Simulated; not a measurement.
# Nb2SiB2: one candidate of a structure search, part 3 of 3

Where does this trial cell of Nb2SiB2 go when cell and atoms are let free?

DFT PBE, scalar-relativistic, plane waves, PAW.

## (6) Changing settings: occupations.method tetrahedron_uncorrected, width left out

File input.yaml:

```yaml
crystal:
  lattice:
    - [4.0675047295, 0.0, 0.0]
    - [-2.0337523648, 3.5225624257, 0.0]
    - [0.0, 0.0, 4.6178793712]
  atoms:
    - { symbol: Nb, position: [0.3333333333, 0.6666666667, 0.2578756785] }
    - { symbol: Nb, position: [0.6666666667, 0.3333333333, 0.7421243215] }
    - { symbol: Si, position: [0.0, 0.0, 0.0] }
    - { symbol: B, position: [0.3333333333, 0.6666666667, 0.7514148884] }
    - { symbol: B, position: [0.6666666667, 0.3333333333, 0.2485851116] }
basis:
  ecutwfc: 420
kpoints:
  mp_grid: { grid: [12, 12, 8] }
hamiltonian:
  xc: pbe
scf:
  occupations: { method: tetrahedron_uncorrected }
output:
  forces: true
  eigenvalues: true
  stress: true
```

Command:

```console
$ dft run input.yaml --threads 1 --pin off --max-ram 2560MiB --backend cpu --events-out ev --progress --plain --runs-dir out
```

Output (excerpt; [...] marks lines left out):

```text
Warning: RAYON_NUM_THREADS=1 ignored (pool sized by the plan → 1); use --threads N
[...]
Pseudopotentials: kind: paw
Pseudopotential: Nb, paw, valence charge 13, recommended cutoff 420 eV (normal), Nb.paw
Pseudopotential: Si, paw, valence charge 4, recommended cutoff 420 eV (normal), Si.paw
Pseudopotential: B, paw, valence charge 3, recommended cutoff 420 eV (normal), B.paw
Functional definition: PBE
[...]
Crystal: 5 atoms, lattice volume = 66.165 Å³
[...]
  atom   2  Nb    -0.00000000    -0.00000000    -0.00891118
  atom   3  Si     0.00000000    -0.00000000     0.00000000
  atom   4  B      0.00000000     0.00000000     0.00426804
  atom   5  B     -0.00000000    -0.00000000    -0.00426804
[...]
--- Stress (GPa, compression-positive) ---
        0.178923      -0.000000       0.000000
       -0.000000       0.178923       0.000000
        0.000000       0.000000      -0.228493
  P = ⅓ Tr σ = 0.0431 GPa (0.431 kbar)
--- Band table (eV; the first three rows and the last of 131) ---
[... band rows left out ...]
[...]
```

Run time: 14 s. Hardware: 1 thread of Intel Xeon Platinum 8259CL at 2.50GHz (Skylake/Cascade Lake), shared host; peak memory 0.48 GiB.

```tsv
run	ending	energy change	pressure (GPa)	gap (eV)	force (eV/Å)	cycles	time
step 5	converged	0	0.0	0.00	0.00	-	80 s
variant	converged	+9.0 meV/atom (σ→0)	0.0	0.00	0.01	7	14 s
```

Changing the smearing moves the energy by +9.0 meV/atom (σ→0 values).

## (7) What came out

What follows sums up all 3 parts. Changes of volume or cell count from the first structure of part 1.

| quantity | value |
| --- | --- |
| symmetry at the end (tolerance 0.05 Å) | space group P-3m1 (No. 164) |
| conventional cell | a = 4.068 Å, b = 4.068 Å, c = 4.618 Å, α = 90.00°, β = 90.00°, γ = 120.00° |
| volume | 13.23 Å³/atom |
| energy over the elements | +0.08 eV/atom |
| gap on the mesh | none (metal) |

In words: The space group P-3m1 (No. 164) is kept, and the volume per atom shrinks by 7.8 % from the first guess. With a positive formation energy it can't be a ground state. No finished test with a distortion of lower symmetry is shown, so the end may be a saddle point. Other magnetic orders were not searched.
